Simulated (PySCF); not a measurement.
# One shape, several levels: C2H4I2 (SMILES ICCI)

Aim: a comparison of 6 runs (HF/def2-SVP, BP86/def2-SVP, PBE0/def2-SVP, M06-2X/def2-TZVP, TPSS/def2-TZVP, MP2/STO-3G) of C2H4I2. 

The calculation is run with PySCF 2.14.0.

## (1) The structure to begin with

The species is C2H4I2 (8 atoms), meant as a singlet with charge 0. SMILES: `ICCI`. The shape is that of a PBE0-D4/def2-TZVP optimisation. This is one conformer, not always the lowest.

Bond lengths: I1–C2 2.154 Å, C2–C3 1.495 Å, C3–I4 2.154 Å, C2–H5 1.087 Å, C2–H6 1.087 Å, C3–H7 1.087 Å, C3–H8 1.087 Å. Some angles: I1–C2–C3 109.3°, C2–C3–I4 109.3°, I1–C2–H5 105.6°, I1–C2–H6 105.6°, C3–C2–H5 112.9°, C3–C2–H6 112.9°, C2–C3–H7 112.9°, C2–C3–H8 112.9°, I4–C3–H7 105.6°, I4–C3–H8 105.6°.

## (2) Energy and gradient at HF/def2-SVP (core potential) (run 1)

calc.py

```python
import pyscf.grad
from pyscf import gto, scf

system = gto.Mole()
system.atom = '''
I     -1.435820     1.715660    -1.122080
C      0.245030     0.554940    -0.437170
C     -0.245030    -0.554990     0.437100
I      1.435860    -1.715340     1.122510
H      0.739580     0.197190    -1.336260
H      0.888660     1.254410     0.089510
H     -0.739830    -0.197230     1.336040
H     -0.888440    -1.254620    -0.089660
'''
system.ecp = {'I': 'def2-svp'}
system.charge = 0
system.verbose = 3
system.max_memory = 1860
system.spin = 0
system.basis = 'def2-svp'
system.build()

hf = scf.RHF(system)
hf.conv_tol = 1e-10
hf.kernel()
if not hf.converged:
    hf = hf.newton().run(hf.mo_coeff, hf.mo_occ)

energy = hf.e_tot
print(f'total energy: {energy:.8f} hartree')
grad = hf.Gradients().kernel()
dip = hf.dip_moment()
pop, q = hf.mulliken_pop()
```

On the command line:

```sh
$ OMP_NUM_THREADS=1 python calc.py
```

What it wrote:

```text
converged SCF energy = -671.305736482131
total energy: -671.30573648 hartree
[... 8 lines left out ...]
Dipole moment(X, Y, Z, Debye): -0.00001, -0.00029, -0.00036
[... 109 lines left out ...]
charge of    7H =      0.12094
```

Wall time 37 s (1 thread of Intel Xeon at 2.50GHz (Skylake/Cascade Lake), shared host); peak memory 0.21 GiB.

## (3) Energy and gradient at BP86/def2-SVP (core potential) (run 2)

calc.py

```python
import pyscf.grad
from pyscf import gto, dft

mol = gto.M(
    atom=[
    ('I', (-1.435820, 1.715660, -1.122080)),
    ('C', (0.245030, 0.554940, -0.437170)),
    ('C', (-0.245030, -0.554990, 0.437100)),
    ('I', (1.435860, -1.715340, 1.122510)),
    ('H', (0.739580, 0.197190, -1.336260)),
    ('H', (0.888660, 1.254410, 0.089510)),
    ('H', (-0.739830, -0.197230, 1.336040)),
    ('H', (-0.888440, -1.254620, -0.089660)),
],
    max_memory=1860,
    spin=0,
    ecp={'I': 'def2-svp'},
    verbose=4,
    basis='def2-svp',
)

calc0 = dft.RKS(mol)
calc0.xc = 'bp86'
calc0.grids.level = 5
calc0.conv_tol = 1e-10
calc0.kernel()
if not calc0.converged:
    calc0 = calc0.newton().run(calc0.mo_coeff, calc0.mo_occ)

etot = calc0.e_tot
print(f'total energy: {etot:.8f} hartree')
grad = calc0.Gradients().kernel()
dip = calc0.dip_moment()
pop, q = calc0.mulliken_pop()
```

On the command line:

```sh
$ OMP_NUM_THREADS=1 python calc.py
```

What it wrote:

```text
PySCF version 2.14.0

[... 83 lines left out ...]
converged SCF energy = -674.227503559827
total energy: -674.22750356 hartree
[... 12 lines left out ...]
Dipole moment(X, Y, Z, Debye):  0.00004, -0.00027, -0.00028
[... 109 lines left out ...]
charge of    7H =      0.10697
```

It took 82 s on 1 thread of Intel Xeon at 2.50GHz (Skylake/Cascade Lake), shared host; peak memory 0.99 GiB.

Run 3 isn't shown in full; the table further down has it.

## (4) Energy and forces at M06-2X/def2-TZVP (core potential) (run 4)

input.py

```python
import pyscf.grad
from pyscf import gto, dft

mol = gto.M(
    atom=[
    ('I', (-1.435820, 1.715660, -1.122080)),
    ('C', (0.245030, 0.554940, -0.437170)),
    ('C', (-0.245030, -0.554990, 0.437100)),
    ('I', (1.435860, -1.715340, 1.122510)),
    ('H', (0.739580, 0.197190, -1.336260)),
    ('H', (0.888660, 1.254410, 0.089510)),
    ('H', (-0.739830, -0.197230, 1.336040)),
    ('H', (-0.888440, -1.254620, -0.089660)),
],
    max_memory=1860,
    ecp={'I': 'def2-svp'},
    spin=0,
    verbose=4,
    basis='def2-tzvp',
)

mf = dft.RKS(mol)
mf.xc = 'm06-2x'
mf.conv_tol = 1e-10
mf.grids.level = 5
mf.kernel()
if not mf.converged:
    mf = mf.newton().run(mf.mo_coeff, mf.mo_occ)

etot = mf.e_tot
print('E = %.10f Eh' % etot)
grad = mf.Gradients().kernel()
dip = mf.dip_moment()
pop, q = mf.mulliken_pop()
```

On the command line:

```sh
$ OMP_NUM_THREADS=1 python input.py
```

What it wrote:

```text
PySCF version 2.14.0

[... 81 lines left out ...]
converged SCF energy = -673.87363382799
[... 13 lines left out ...]
Dipole moment(X, Y, Z, Debye): -0.00001, -0.00026, -0.00033
[... 195 lines left out ...]
charge of    7H =      0.18669
```

Wall time 6.4 min (1 thread of Intel Xeon at 2.50GHz (Skylake/Cascade Lake), shared host); peak memory 2.7 GiB.

Run 5 isn't shown in full; the table further down has it.

## (5) Energy and forces at MP2/STO-3G (run 6)

input.py

```python
# 1,2-diiodoethane
from pyscf import gto, mp

system = gto.M(
    atom='''
I     -2.713307     3.242128    -2.120424
C      0.463040     1.048685    -0.826132
C     -0.463040    -1.048779     0.825999
I      2.713382    -3.241523     2.121236
H      1.397604     0.372635    -2.525165
H      1.679324     2.370491     0.169149
H     -1.398076    -0.372711     2.524750
H     -1.678908    -2.370888    -0.169433
''',
    basis='sto-3g',
    charge=0,
    verbose=4,
    unit='bohr',
    spin=0,
    max_memory=1860,
)

hf = system.RHF()
hf.conv_tol = 1e-10
hf.kernel()
if not hf.converged:
    hf = hf.newton().run(hf.mo_coeff, hf.mo_occ)

pt = mp.MP2(hf, frozen=38).run()
e_tot = pt.e_tot
print(f'total energy: {e_tot:.8f} hartree')
grad = pt.nuc_grad_method().kernel()
dip = hf.dip_moment()
pop, q = hf.mulliken_pop()
```

On the command line:

```sh
$ OMP_NUM_THREADS=1 python input.py
```

What it wrote:

```text
PySCF version 2.14.0

[... 60 lines left out ...]
converged SCF energy = -13778.5283573508
[... 8 lines left out ...]
total energy: -13778.65535757 hartree
[... 8 lines left out ...]
Dipole moment(X, Y, Z, Debye): -0.00002, -0.00034, -0.00043
[... 77 lines left out ...]
charge of    7H =      0.09305
```

Wall time 30 s (1 thread of Intel Xeon at 2.50GHz (Skylake/Cascade Lake), shared host); peak memory 0.4 GiB.

## (6) Overview of the runs

| run | level | integration grid | core potential | energy (Eh) | dipole moment (D) of the reference | HOMO energy (eV) | LUMO energy (eV) | wall time |
| --- | --- | --- | --- | --- | --- | --- | --- | --- |
| 1 | HF/def2-SVP (core potential) | – | def2-svp | -671.305736 | 0.00 | -9.98 | 2.27 | 37 s |
| 2 | BP86/def2-SVP (core potential) | 5 | def2-svp | -674.227504 | 0.00 | -6.33 | -2.37 | 82 s |
| 3 | PBE0/def2-SVP (core potential) | 5 | def2-svp | -673.891521 | 0.00 | -7.41 | -1.38 | 84 s |
| 4 | M06-2X/def2-TZVP (core potential) | 5 | def2-svp | -673.873634 | 0.00 | -8.66 | -0.65 | 6.4 min |
| 5 | TPSS/def2-TZVP (core potential) | 5 | def2-svp | -673.865006 | 0.00 | -6.45 | -2.25 | 6.1 min |
| 6 | MP2/STO-3G | – | – | -13778.655358 | 0.00 | -7.53 | 6.73 | 30 s |

## (7) Summary of results

| quantity | value |
| --- | --- |
| run 6: total energy | -13778.65536 Eh |
| run 6: dipole moment (Hartree–Fock density) | 0.00 D |
| run 6: HOMO energy (Hartree–Fock orbitals) | -7.53 eV |
| run 6: LUMO energy (Hartree–Fock orbitals) | 6.73 eV |
| run 6: HOMO–LUMO gap (Hartree–Fock orbitals) | 14.25 eV |
| run 6: correlation energy (38 core orbitals frozen) | -127.0 mEh |
| run 6: largest force on an atom | 2.507 eV/Å |

In words: Over runs 1, 2, 3, 4, 5 the HOMO–LUMO gap runs from 3.96 eV (BP86/def2-SVP) to 12.25 eV (HF/def2-SVP). Exact exchange widens orbital gaps. Totals of different functionals can't be ranked against each other. Some runs of one species differ in core potentials or relativity; totals across that change don't compare. In run 6 the basis is minimal, so the values are rough. In run 6 relativity is left out where basis or elements ask for it. All runs together took 16 min, the longest 6.4 min.
